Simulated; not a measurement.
# ScGa5Co: what a guessed cell relaxes into

Aim: relax a trial structure of ScGa5Co and see where it ends.

Computed with an electronic-structure code (DFT PBE, scalar-relativistic, plane waves, PAW, unless a step's input says otherwise).

## 1. The starting structure

Symmetry: P4, No. 75, tetragonal system. The conventional cell has a = 4.746 Å, b = 4.746 Å, c = 6.205 Å, α = 90.00°, β = 90.00°, γ = 90.00°. Around Sc (site symmetry 4) lie 1 Ga at 1.98 Å. Around Ga (site symmetry 1) lie 2 Ga at 1.72 Å. Ga (site symmetry 4) is surrounded by 1 Sc at 1.98 Å and 4 Ga at 2.17 Å. Around Co (site symmetry 4) lie 4 Ga at 2.58 Å.

Coordinates:

```
CELL_PARAMETERS angstrom
4.74605 0.00000 0.00000
0.00000 4.74605 0.00000
0.00000 0.00000 6.20527
ATOMIC_POSITIONS crystal
Sc 0.00000 0.00000 0.82661
Ga 0.35301 0.71032 0.48361
Ga 0.64699 0.28968 0.48361
Ga 0.28968 0.35301 0.48361
Ga 0.71032 0.64699 0.48361
Ga 0.00000 0.00000 0.50683
Co 0.50000 0.50000 0.11692
```

The cell is invented: random cell by space group and Wyckoff sites (P4, No. 75). The dimensions are guesses.

## 2. The guess as it stands, on a coarse mesh

input.yaml reads:

```yaml
crystal:
  lattice:
    - [4.74605497, 0.0, 0.0]
    - [0.0, 4.74605497, 0.0]
    - [0.0, 0.0, 6.2052705]
  atoms:
    - { symbol: Sc, position: [0.0, 0.0, 0.82660591] }
    - { symbol: Ga, position: [0.35301434, 0.71032478, 0.48360745] }
    - { symbol: Ga, position: [0.64698566, 0.28967522, 0.48360745] }
    - { symbol: Ga, position: [0.28967522, 0.35301434, 0.48360745] }
    - { symbol: Ga, position: [0.71032478, 0.64698566, 0.48360745] }
    - { symbol: Ga, position: [0.0, 0.0, 0.50682993] }
    - { symbol: Co, position: [0.5, 0.5, 0.11692162], spin: 3.0 }
basis:
  ecutwfc: 420
kpoints:
  mp_grid: { grid: [4, 4, 4] }
hamiltonian:
  xc: pbe
scf:
  occupations: { method: gaussian, width: 0.1 }
  lower_state_search: "off"
output:
  forces: true
  stress: true
  eigenvalues: true
  populations: true
magnetization:
  spin_polarized: true
```

Started as:

```console
> dft run input.yaml --threads 4 --pin off --max-ram 8192MiB --backend cpu --events-out ev --progress --plain --runs-dir out
```

Log (excerpt; [...] marks lines left out):

```text
Warning: RAYON_NUM_THREADS=4 ignored (pool sized by the plan → 4); use --threads N
[...]
Pseudopotentials: kind: paw
Pseudopotential: Sc, paw, valence charge 11, recommended cutoff 420 eV (normal), Sc.paw
Pseudopotential: Ga, paw, valence charge 13, recommended cutoff 420 eV (normal), Ga.paw
Pseudopotential: Co, paw, valence charge 17, recommended cutoff 420 eV (normal), Co.paw
Functional definition: PBE
[...]
Crystal: 7 atoms, lattice volume = 139.774 Å³
Basis set: ecut = 420 eV, 2717 PW (Γ), exchange–correlation on 64×64×90 points (8 copies of the dense FFT grid, shifted against one another)
Bands: 58, of which v1, the nominal top of the filled ones, is band 47 counted from 1 (46 counted from 0)
[...]
  atom   5  Ga    23.59901677    15.91308575    -0.25373586
  atom   6  Ga    -0.00000000     0.00000000   -10.05594130
  atom   7  Co     0.00000000     0.00000000    -0.18032532
[...]
--- Stress (GPa, compression-positive) ---
      107.349681       0.000001       0.000000
       -0.000001     107.349681      -0.000000
        0.000000      -0.000000      17.851907
  P = ⅓ Tr σ = 77.5171 GPa (775.171 kbar)
--- Band table (eV; the first three rows and the last of 36) ---
[...]
--- Löwdin populations: 7 sites ---
  site symbol       q [e]    m [muB]
     0     Sc     10.3422    -0.1251
     1     Ga     13.0687    -0.0022
     2     Ga     13.0687    -0.0022
     3     Ga     13.0687    -0.0022
     4     Ga     13.0687    -0.0022
     5     Ga     13.3219     0.0243
     6     Co     16.6065     1.7901
  spilling = 0.004888 (of n_electrons = 93.000000)
```

Wall time 16 s (4 threads of Arm Neoverse V2, shared host); peak memory 0.61 GiB.

Per atom:

```
atom  moment in the atom's sphere (μB)  Löwdin electrons
 Sc1                             -0.04             10.34
 Ga2                              0.00             13.07
 Ga3                              0.00             13.07
 Ga4                              0.00             13.07
 Ga5                              0.00             13.07
 Ga6                              0.00             13.32
 Co7                              1.71             16.61
```

The Löwdin counts miss 0.45 of the 93 electrons, which the atomic orbitals do not span, so they are no charges.

From the probe: pressure 77.5 GPa, largest force 28.46 eV/Å, gap on this mesh none (metal). A cheap, loose relaxation comes first.

(Part 1 of 3 ends here.)
